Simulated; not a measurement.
This script makes a ladder of basis sets of H₃InO₂, SMILES [OH][InH][OH] with the program, Python API.

`h3ino2.xyz`
```text
6

O    -1.05520   -1.62320    0.21610
In    0.49530   -0.13720   -0.70970
O     1.52510    0.19860    0.51470
H    -1.41570   -0.65890    0.27660
H    -0.42050    1.41930   -1.40970
H     0.91310    0.73740    1.06580
```

The script, `run_basis.py`:
```python
"""Basis-set convergence for H3InO2."""

import logging
import sys

import dft as az

logging.basicConfig(stream=sys.stdout, format="%(levelname)s %(message)s")
logger = logging.getLogger("run")
logger.setLevel(logging.INFO)

system = az.Crystal.molecule_from_extxyz("h3ino2.xyz")

model = system.calculation().functional("B3LYP")

energies = {}
for basis in ["def2-SVP", "def2-SVPD", "def2-TZVP", "def2-TZVPP"]:
    data = model.basis(gaussian=basis).run().report
    size = data["n_frozen"] + data["n_occupied"][0] + data["n_virtual"][0]
    energies[basis] = (data["reference_energy_ev"] / 27.211386246, data["free_energy_ev"] / 27.211386246)
    logger.info(f"{basis:14s} {size:4d} orbitals  reference {energies[basis][0]:14.6f} Ha  total {energies[basis][1]:14.6f} Ha")

last = energies["def2-TZVPP"][1]
for basis, (_, total) in energies.items():
    logger.info(f"{basis:14s} lies {27.211386 * (total - last):9.4f} eV above def2-TZVPP")
```

How far does the total energy move along this ladder of basis sets?

Against def2-SVP: def2-SVPD -27.8 mHa, def2-TZVP -219.2 mHa and def2-TZVPP -222.2 mHa. The last step alone is -2.96 mHa (these two sets differ little on atoms other than hydrogen). From the first set to the last the time grows from 1.9 to 4.0 s.

The output:

Running `python run_basis.py` prints:
```text
INFO def2-SVP         69 orbitals  reference    -342.152168 Ha  total    -342.152168 Ha
INFO def2-SVPD       102 orbitals  reference    -342.180014 Ha  total    -342.180014 Ha
INFO def2-TZVP       130 orbitals  reference    -342.371375 Ha  total    -342.371375 Ha
INFO def2-TZVPP      154 orbitals  reference    -342.374337 Ha  total    -342.374337 Ha
INFO def2-SVP       lies    6.0456 eV above def2-TZVPP
INFO def2-SVPD      lies    5.2878 eV above def2-TZVPP
INFO def2-TZVP      lies    0.0806 eV above def2-TZVPP
INFO def2-TZVPP     lies    0.0000 eV above def2-TZVPP
```

Caveats:
- These settings explore the input space; basis and method may be short of convergence.
- The geometry is a force-field or estimated start, not a minimum of this method, and the last set is no limit. Much of the fall in a total is atomic energy, which cancels in bond and reaction energies.
- def2 sets replace the cores of elements past krypton by effective core potentials.
- b3lyp holds the VWN-RPA fit, as in Gaussian; the form of ORCA and Turbomole is b3lyp5.
- The whole script took 13 s on 1 thread of Arm Neoverse V2, with other jobs on the host, peak memory 0.33 GiB.
